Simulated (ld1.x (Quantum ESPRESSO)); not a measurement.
# A TM potential for Fe, from input to tests

Task: generate the file, and judge it by its errors in other configurations, its logarithmic derivatives, its ghosts and its cutoff.

Method: ld1.x (Quantum ESPRESSO) 7.5, PBEsol, scalar-relativistic.

## (1) The design

The settings as typed:

* element: iron (Fe, Z = 26)
* type: norm-conserving Troullier–Martins (Kleinman–Bylander form)
* frozen core: [Ar]
* valence charge: 8
* reference configuration: 3d6 4s0 4p0 (charge +2)
* partial waves: 4s (bound, empty): rc 2.25 bohr; 4p (bound, empty): rc 2.00 bohr; 3d (bound): rc 1.65 bohr
* local potential: the d channel
* core correction: Bessel-smoothed model core, default radius (core density twice the valence density)

An earlier all-electron run gives the scale for the radii.

All-electron outer shells of the reference configuration (PBEsol, scalar-relativistic, ld1.x):

| shell | level (eV) | outermost node (bohr) | outermost maximum (bohr) |
| --- | --- | --- | --- |
| 3p | -78.35 | 0.30 | 0.72 |
| 3d | -25.68 | – | 0.71 |
| 4s | -19.99 | 1.00 | 2.15 |
| 4p | -14.08 | 1.08 | 2.60 |
| 4f | -3.72 | – | 6.63 |

## (2) Generating the potential

Input file Fe.in:

```
 &input
   title='Fe', zed=26., rel=1, dft='PBESOL', iswitch=3,
   config='[Ar] 3d6 4s0 4p0',
   nld=3, rlderiv=2.45, eminld=-4.0, emaxld=5.0, deld=0.02
 /
 &inputp
   pseudotype=2, tm=.true., lloc=2,
   nlcc=.true., new_core_ps=.true.,
   file_pseudopw='Fe.UPF', file_wfcaegen='ae.wfc', file_wfcncgen='nc.wfc', file_beta='beta', file_chi='chi'
 /
3
4S  1  0   0.00   0.00  2.25  2.25  0.0
4P  2  1   0.00   0.00  2.00  2.00  0.0
3D  3  2   6.00   0.00  1.65  1.65  0.0
 &test
   configts(1)='3d6 4s0 4p0'
 /
```

Command:

```
$ ld1.x < Fe.in > Fe.out
```

Output in Fe.out (without the banner and most projector matrices):

```text
     Program LD1 v.7.5
     --------------------------- All-electron run ----------------------------

     Fe
     scalar relativistic calculation

     atomic number is 26.00
     dft =PBESOL   lsd =0 sic =0 latt =0  beta=0.20 tr2=1.0E-14
     Exchange-correlation= PBESOL
                           (   1   4  10   8   0   0   0)
     mesh =1191 r(mesh) = 101.18024 a.u. xmin = -7.00 dx = 0.01250
     1 Ry =  13.60569312 eV, c = 137.03599908

     n l     nl                  e(Ry)          e(Ha)          e(eV)
     1 0     1S 1( 2.00)      -515.2471      -257.6236     -7010.2940
     2 0     2S 1( 2.00)       -61.5152       -30.7576      -836.9567
     2 1     2P 1( 6.00)       -52.6361       -26.3181      -716.1510
     3 0     3S 1( 2.00)        -8.2445        -4.1222      -112.1715
     3 1     3P 1( 6.00)        -5.7586        -2.8793       -78.3495
     3 2     3D 1( 6.00)        -1.8878        -0.9439       -25.6843
     4 0     4S 1( 0.00)        -1.4695        -0.7347       -19.9931
     4 1     4P 1( 0.00)        -1.0347        -0.5173       -14.0773

     final scf error:  5.2E-16 reached in  22 iterations

     Etot =   -2540.699320 Ry,   -1270.349660 Ha,  -34567.975261 eV

     Ekin =    2570.857984 Ry,    1285.428992 Ha,   34978.304800 eV
     Encl =   -6046.020888 Ry,   -3023.010444 Ha,  -82260.304813 eV
     Eh   =    1042.376115 Ry,     521.188057 Ha,   14182.249538 eV
     Exc  =    -107.912531 Ry,     -53.956266 Ha,   -1468.224785 eV

     normalization and overlap integrals

     s(1S/1S) =  1.000000  <r> =   0.0585  <r2> =    0.0046  r(max) =   0.0385
     s(2S/2S) =  1.000000  <r> =   0.2671  <r2> =    0.0843  r(max) =   0.2213
     s(2P/2P) =  1.000000  <r> =   0.2356  <r2> =    0.0682  r(max) =   0.1790
     s(3S/3S) =  1.000000  <r> =   0.8121  <r2> =    0.7616  r(max) =   0.6990
     s(3P/3P) =  1.000000  <r> =   0.8586  <r2> =    0.8694  r(max) =   0.7167
     s(3D/3D) =  1.000000  <r> =   1.0790  <r2> =    1.5099  r(max) =   0.7078
     s(4S/4S) =  1.000000  <r> =   2.4998  <r2> =    7.0932  r(max) =   2.1531
     s(4P/4P) =  1.000000  <r> =   2.9972  <r2> =   10.2369  r(max) =   2.5971

     ------------------------ End of All-electron run ------------------------

     --------------------- Generating NC pseudopotential ---------------------

      Generating local pot.: lloc=2, matching radius rcloc =   1.6500

      Computing core charge for nlcc:

       r > 0.84 : true rho core
      Core charge pseudized with two Bessel functions
      Integrated core pseudo-charge :   9.99

      Wfc   4S  rcut= 2.263  Using Troullier-Martins method

      Wfc   4P  rcut= 1.998  Using Troullier-Martins method

     ------------------- End of pseudopotential generation -------------------

     [... the all-electron block is printed once more ...]


     Computing logarithmic derivative in   2.45511
     Computing logarithmic derivative in   2.45511
     Computing the partial wave expansion
     R is outside the sphere for l=    0 j= 0.00
     R is outside the sphere for l=    1 j= 0.00
       no projector for channel:   2

     ---------------------- Testing the pseudopotential ----------------------

     Fe
     scalar relativistic calculation

     atomic number is 26.00   valence charge is  8.00
     dft =PBESOL   lsd =0 sic =0 latt =0  beta=0.20 tr2=1.0E-14
     mesh =1191 r(mesh) = 101.18024 xmin = -7.00 dx = 0.01250

     n l     nl             e AE (Ry)        e PS (Ry)    De AE-PS (Ry)
     3 2     3D   1( 6.00)       -1.88776       -1.88776        0.00000
     1 0     4S   1( 0.00)       -1.46946       -1.46947        0.00000
     2 1     4P   1( 0.00)       -1.03466       -1.03466       -0.00000

     eps = 9.8E-16  iter = 12

     Etot =   -2540.699320 Ry,   -1270.349660 Ha,  -34567.975261 eV
     Etotps =   -59.088746 Ry,     -29.544373 Ha,    -803.943340 eV

     Ekin =      65.715272 Ry,      32.857636 Ha,     894.101830 eV
     Encl =    -123.799236 Ry,     -61.899618 Ha,   -1684.374416 eV
     Ehrt =      29.618862 Ry,      14.809431 Ha,     402.985149 eV
     Ecxc =     -30.623644 Ry,     -15.311822 Ha,    -416.655904 eV
     (Ecc =     -19.009560 Ry,      -9.504780 Ha,    -258.638235 eV)

     ---------------------- End of pseudopotential test ----------------------
```

It took 1.7 s on 1 thread of Neoverse-N1, shared host. This counts the later configuration tests of the new file too.

Partial waves on a coarse radial grid (AE all-electron, PS pseudo):

| r (bohr) | 4p AE | 4p PS | 4s AE | 4s PS |
| --- | --- | --- | --- | --- |
| 0.113 | 0.1616 | 0.0045 | 0.1197 | 0.0173 |
| 0.225 | 0.1001 | 0.0174 | 0.1759 | 0.0353 |
| 0.338 | -0.0755 | 0.0376 | -0.0415 | 0.0551 |
| 0.450 | -0.2153 | 0.0630 | -0.2429 | 0.0773 |
| 0.563 | -0.2810 | 0.0917 | -0.3356 | 0.1033 |
| 0.675 | -0.2787 | 0.1212 | -0.3229 | 0.1336 |
| 0.788 | -0.2286 | 0.1505 | -0.2386 | 0.1698 |
| 0.900 | -0.1509 | 0.1786 | -0.1170 | 0.2120 |
| 1.013 | -0.0585 | 0.2064 | 0.0200 | 0.2615 |
| 1.125 | 0.0374 | 0.2350 | 0.1547 | 0.3171 |
| 1.238 | 0.1323 | 0.2666 | 0.2801 | 0.3785 |
| 1.350 | 0.2208 | 0.3026 | 0.3895 | 0.4424 |
| 1.463 | 0.3022 | 0.3445 | 0.4828 | 0.5066 |
| 1.575 | 0.3740 | 0.3915 | 0.5578 | 0.5662 |
| 1.688 | 0.4369 | 0.4418 | 0.6167 | 0.6184 |
| 1.800 | 0.4898 | 0.4905 | 0.6598 | 0.6596 |
| 1.913 | 0.5341 | 0.5341 | 0.6894 | 0.6890 |
| 2.025 | 0.5694 | 0.5694 | 0.7066 | 0.7065 |
| 2.138 | 0.5968 | 0.5968 | 0.7134 | 0.7134 |
| 2.250 | 0.6167 | 0.6167 | 0.7114 | 0.7114 |
| 2.363 | 0.6302 | 0.6302 | 0.7020 | 0.7020 |
| 2.475 | 0.6376 | 0.6376 | 0.6868 | 0.6868 |
| 2.588 | 0.6397 | 0.6397 | 0.6666 | 0.6666 |
| 2.700 | 0.6373 | 0.6373 | 0.6430 | 0.6430 |
| 2.813 | 0.6307 | 0.6307 | 0.6164 | 0.6164 |
| 2.925 | 0.6208 | 0.6208 | 0.5881 | 0.5881 |

## (3) Testing the new file in other configurations

Input file Fe.test.in:

```
 &input
   title='Fe', zed=26., rel=1, dft='PBESOL', iswitch=2,
   config='[Ar] 3d6 4s0 4p0'
 /
 &test
   file_pseudo='Fe.UPF', nconf=8,
   configts(1)='3d6 4s0 4p0',
   configts(2)='3d6 4s2 4p0',
   configts(3)='3d6 4s1 4p0',
   configts(4)='3d5 4s0 4p0',
   configts(5)='3d5 4s2 4p1',
   configts(6)='3d6.5 4s1.5 4p0',
   configts(7)='3d5 4s2 4p0',
   configts(8)='3d6 4s1 4p1'
 /
```

Command:

```
$ ld1.x < Fe.test.in > Fe.test.out
```

Fe.test.out, the pseudopotential blocks, each with the warnings that came before it:

```text
     ---------------------- Testing the pseudopotential ----------------------

     Fe
     scalar relativistic calculation

     atomic number is 26.00   valence charge is  8.00
     dft =PBESOL   lsd =0 sic =0 latt =0  beta=0.20 tr2=1.0E-14
     mesh =1191 r(mesh) = 101.18024 xmin = -7.00 dx = 0.01250

     n l     nl             e AE (Ry)        e PS (Ry)    De AE-PS (Ry)
     3 2     3D   1( 6.00)       -1.88776       -1.88776        0.00000
     1 0     4S   1( 0.00)       -1.46946       -1.46947        0.00000
     2 1     4P   1( 0.00)       -1.03466       -1.03466       -0.00000

     eps = 9.9E-16  iter = 12

     Etot =   -2540.699320 Ry,   -1270.349660 Ha,  -34567.975261 eV
     Etotps =   -59.088746 Ry,     -29.544373 Ha,    -803.943340 eV

     Ekin =      65.715272 Ry,      32.857636 Ha,     894.101830 eV
     Encl =    -123.799236 Ry,     -61.899618 Ha,   -1684.374415 eV
     Ehrt =      29.618862 Ry,      14.809431 Ha,     402.985149 eV
     Ecxc =     -30.623644 Ry,     -15.311822 Ha,    -416.655904 eV
     (Ecc =     -19.009560 Ry,      -9.504780 Ha,    -258.638235 eV)

     ---------------------- End of pseudopotential test ----------------------

     ---------------------- Testing the pseudopotential ----------------------

     Fe
     [...]
     n l     nl             e AE (Ry)        e PS (Ry)    De AE-PS (Ry)
     3 2     3D   1( 6.00)       -0.55338       -0.56172        0.00834  !
     1 0     4S   1( 2.00)       -0.39031       -0.38941       -0.00090
     2 1     4P   1( 0.00)       -0.09549       -0.09530       -0.00019

     eps = 4.2E-15  iter = 24

     Etot =   -2542.526533 Ry,   -1271.263267 Ha,  -34592.835771 eV
     Etotps =   -60.914149 Ry,     -30.457075 Ha,    -828.779219 eV
     dEtot_ae =      -1.827214 Ry
     dEtot_ps =      -1.825403 Ry,   Delta E=      -0.001810 Ry

     [...]
     ---------------------- End of pseudopotential test ----------------------

     ---------------------- Testing the pseudopotential ----------------------

     Fe
     [...]
     n l     nl             e AE (Ry)        e PS (Ry)    De AE-PS (Ry)
     3 2     3D   1( 6.00)       -1.17477       -1.17882        0.00405
     1 0     4S   1( 1.00)       -0.90596       -0.90473       -0.00123
     2 1     4P   1( 0.00)       -0.53612       -0.53541       -0.00071

     eps = 9.6E-15  iter = 18

     Etot =   -2541.883795 Ry,   -1270.941898 Ha,  -34584.090870 eV
     Etotps =   -60.272471 Ry,     -30.136235 Ha,    -820.048743 eV
     dEtot_ae =      -1.184475 Ry
     dEtot_ps =      -1.183725 Ry,   Delta E=      -0.000750 Ry

     [...]
     ---------------------- End of pseudopotential test ----------------------

     Warning: n=2, l=1 expected 0 nodes, found 1
     ---------------------- Testing the pseudopotential ----------------------

     Fe
     [...]
     n l     nl             e AE (Ry)        e PS (Ry)    De AE-PS (Ry)
     3 2     3D   1( 5.00)       -3.17346       -3.22418        0.05072  !
     1 0     4S   1( 0.00)       -2.27969       -2.28371        0.00401
     2 1     4P   1( 0.00)       -1.75335       -1.75335        0.00000

     eps = 8.6E-15  iter = 12

     Etot =   -2538.186606 Ry,   -1269.093303 Ha,  -34533.788044 eV
     Etotps =   -56.553030 Ry,     -28.276515 Ha,    -769.443175 eV
     dEtot_ae =       2.512714 Ry
     dEtot_ps =       2.535715 Ry,   Delta E=      -0.023001 Ry

     [...]
     ---------------------- End of pseudopotential test ----------------------

     ---------------------- Testing the pseudopotential ----------------------

     Fe
     [...]
     n l     nl             e AE (Ry)        e PS (Ry)    De AE-PS (Ry)
     3 2     3D   1( 5.00)       -1.03734       -1.09166        0.05432  !
     1 0     4S   1( 2.00)       -0.55110       -0.54888       -0.00222
     2 1     4P   1( 1.00)       -0.19264       -0.19109       -0.00156

     eps = 9.0E-15  iter = 23

     Etot =   -2541.881497 Ry,   -1270.940748 Ha,  -34584.059598 eV
     Etotps =   -60.239522 Ry,     -30.119761 Ha,    -819.600452 eV
     dEtot_ae =      -1.182177 Ry
     dEtot_ps =      -1.150776 Ry,   Delta E=      -0.031401 Ry

     [...]
     ---------------------- End of pseudopotential test ----------------------

     ---------------------- Testing the pseudopotential ----------------------

     Fe
     [...]
     n l     nl             e AE (Ry)        e PS (Ry)    De AE-PS (Ry)
     3 2     3D   1( 6.50)       -0.40466       -0.40099       -0.00367
     1 0     4S   1( 1.50)       -0.34942       -0.35043        0.00101
     2 1     4P   1( 0.00)       -0.07665       -0.07714        0.00049

     eps = 7.4E-15  iter = 37

     Etot =   -2542.580272 Ry,   -1271.290136 Ha,  -34593.566918 eV
     Etotps =   -60.968720 Ry,     -30.484360 Ha,    -829.521700 eV
     dEtot_ae =      -1.880952 Ry
     dEtot_ps =      -1.879975 Ry,   Delta E=      -0.000977 Ry

     [...]
     ---------------------- End of pseudopotential test ----------------------

     ---------------------- Testing the pseudopotential ----------------------

     Fe
     [...]
     n l     nl             e AE (Ry)        e PS (Ry)    De AE-PS (Ry)
     3 2     3D   1( 5.00)       -1.58458       -1.63282        0.04823  !
     1 0     4S   1( 2.00)       -1.03486       -1.03009       -0.00476
     2 1     4P   1( 0.00)       -0.62423       -0.61956       -0.00468

     eps = 7.4E-15  iter = 14

     Etot =   -2541.480352 Ry,   -1270.740176 Ha,  -34578.601748 eV
     Etotps =   -59.841395 Ry,     -29.920698 Ha,    -814.183657 eV
     dEtot_ae =      -0.781032 Ry
     dEtot_ps =      -0.752649 Ry,   Delta E=      -0.028383 Ry

     [...]
     ---------------------- End of pseudopotential test ----------------------

     ---------------------- Testing the pseudopotential ----------------------

     Fe
     [...]
     n l     nl             e AE (Ry)        e PS (Ry)    De AE-PS (Ry)
     3 2     3D   1( 6.00)       -0.67642       -0.68320        0.00678  !
     1 0     4S   1( 1.00)       -0.46829       -0.46750       -0.00079
     2 1     4P   1( 1.00)       -0.15574       -0.15556       -0.00018

     eps = 8.9E-15  iter = 22

     Etot =   -2542.222653 Ry,   -1271.111327 Ha,  -34588.701273 eV
     Etotps =   -60.610907 Ry,     -30.305453 Ha,    -824.653394 eV
     dEtot_ae =      -1.523334 Ry
     dEtot_ps =      -1.522161 Ry,   Delta E=      -0.001173 Ry

     [...]
     ---------------------- End of pseudopotential test ----------------------
```

Excitation and ionisation energies from 3d6 4s0 4p0, with the error of the potential. A star marks tests that logged a warning.

```tsv
valence configuration	charge	ΔE all-electron (eV)	error AE − PS (meV)
3d6 4s2 4p0	0	-24.861	-25
3d6 4s1 4p0	+1	-16.116	-10
3d5 4s0 4p0 *	+3	34.187	-313
3d5 4s2 4p1	0	-16.084	-427
3d6.5 4s1.5 4p0	0	-25.592	-13
3d5 4s2 4p0	+1	-10.626	-386
3d6 4s1 4p1	0	-20.726	-16
```

## (4) Scattering by logarithmic derivatives

Taken from the files of the generation run. The phase is arctan(r·u′/u) with u = r·R, unwrapped, with energies in Ry. A pole is an energy at which the radial function vanishes at the test radius. The pseudo phase is shifted by a multiple of π to meet the all-electron one at the reference energy. Levels narrower than the energy grid can be missing from the poles. The last column is the largest difference on the grid between −1 and +1 Ry.

| channel | radius (bohr) | reference (Ry) | poles AE | poles PS | window around the reference with phases within 0.05 rad (Ry) | largest difference near zero (rad) |
| --- | --- | --- | --- | --- | --- | --- |
| s | 2.46 | -1.47 | 0.65 | 0.45, 4.58 | below 1.2 | 0.033 |
| p | 2.46 | -1.03 | 1.72 | 1.59 | below 3.3 | 0.008 |
| d | 2.46 | -1.89 | -1.74, 3.51 | -1.74, 4.29 | below -0.2 | 0.380 |

Phases (rad) along the scan:

| E (Ry) | d AE | d PS | s AE | s PS |
| --- | --- | --- | --- | --- |
| -4.00 | 1.332 | 1.333 | 1.270 | 1.267 |
| -3.52 | 1.306 | 1.308 | 1.222 | 1.218 |
| -3.04 | 1.268 | 1.269 | 1.147 | 1.142 |
| -2.56 | 1.188 | 1.191 | 1.007 | 1.002 |
| -2.08 | 0.652 | 0.660 | 0.681 | 0.676 |
| -1.60 | -1.695 | -1.691 | -0.183 | -0.184 |
| -1.12 | -1.861 | -1.851 | -1.007 | -1.010 |
| -0.64 | -1.985 | -1.964 | -1.315 | -1.322 |
| -0.16 | -2.179 | -2.124 | -1.452 | -1.465 |
| 0.32 | -2.619 | -2.442 | -1.531 | -1.552 |
| 0.80 | -3.539 | -3.159 | -1.587 | -1.620 |
| 1.28 | -4.176 | -3.943 | -1.632 | -1.689 |
| 1.76 | -4.430 | -4.304 | -1.673 | -1.786 |
| 2.24 | -4.555 | -4.470 | -1.717 | -2.014 |
| 2.72 | -4.631 | -4.563 | -1.768 | -3.313 |
| 3.20 | -4.684 | -4.624 | -1.836 | -4.389 |
| 3.68 | -4.727 | -4.668 | -1.943 | -4.584 |
| 4.16 | -4.766 | -4.704 | -2.147 | -4.666 |
| 4.64 | -4.804 | -4.734 | -2.644 | -4.718 |

## (5) Plane-wave convergence, by spherical Bessel functions

This step uses the generator's waves and projectors in a separate script. Basis: spherical Bessel functions vanishing at 20 bohr, q² up to the cutoff; potential fixed at the reference.

All-electron valence levels (Ry): 4s -1.4695, 4p -1.0347, 3d -1.8878. The lowest levels of each channel (Ry) by cutoff; the last column sums, over occupied levels, occupation times the distance from the level at 400 Ry. A positive value at high cutoff is not a bound level.

| cutoff (Ry) | s #1 | s #2 | p #1 | p #2 | d #1 | f #1 | Σ f·Δε (mRy) |
| --- | --- | --- | --- | --- | --- | --- | --- |
| 8 | -2.6860 | -1.4627 | -1.0321 | -0.4213 | -0.6677 | -0.2725 | 7320.5 |
| 15 | -7.5941 | -1.4654 | -1.0382 | -0.4218 | -0.7162 | -0.2726 | 7029.5 |
| 21 | -10.8442 | -1.4688 | -1.0678 | -0.9414 | -0.7894 | -0.2727 | 6590.3 |
| 35 | -13.4892 | -1.4694 | -3.4764 | -1.0343 | -1.1586 | -0.2727 | 4374.6 |
| 45 | -14.1250 | -1.4694 | -4.0514 | -1.0345 | -1.5065 | -0.2727 | 2287.7 |
| 60 | -14.3993 | -1.4695 | -4.4147 | -1.0346 | -1.8015 | -0.2727 | 517.4 |
| 80 | -14.4244 | -1.4695 | -4.5627 | -1.0347 | -1.8787 | -0.2727 | 54.2 |
| 90 | -14.4246 | -1.4695 | -4.5686 | -1.0347 | -1.8861 | -0.2727 | 10.0 |
| 110 | -14.4263 | -1.4695 | -4.5694 | -1.0347 | -1.8875 | -0.2727 | 1.6 |
| 140 | -14.4275 | -1.4695 | -4.5701 | -1.0347 | -1.8876 | -0.2727 | 1.2 |
| 160 | -14.4277 | -1.4695 | -4.5702 | -1.0347 | -1.8876 | -0.2727 | 0.7 |
| 200 | -14.4278 | -1.4695 | -4.5704 | -1.0347 | -1.8878 | -0.2727 | 0.0 |
| 400 | -14.4278 | -1.4695 | -4.5704 | -1.0347 | -1.8878 | -0.2727 | 0.0 |

The sum stays within 10 mRy from 90 Ry and within 1 mRy from 160 Ry. The sum leaves out empty levels, which can need more. Ghost test: ghost states, bound below the all-electron valence or empty levels of the same l: s at -196.3 eV, p at -62.2 eV.

## (6) Summary of results

| quantity | value |
| --- | --- |
| cutoffs for 10 and 1 mRy, occupied levels | 90 Ry and 160 Ry |
| bound ghosts | s at -196.30 eV, p at -62.18 eV |
| largest test error (AE − PS) | -427 meV, for 3d5 4s2 4p1 |
| largest phase difference near zero energy, channels read | 0.380 rad |

It has a bound ghost (s, p), a state that the atom doesn't have, and that rules the file out. By total energies transferability is poor: the largest error is 427 meV on 16.1 eV, for 3d5 4s2 4p1. By its cutoff, 90 Ry for the looser tolerance, it is hard. Near zero energy the largest phase difference among the channels read is 0.38 rad, in the d channel. These are tests on the free atom; a crystal test is still owed.
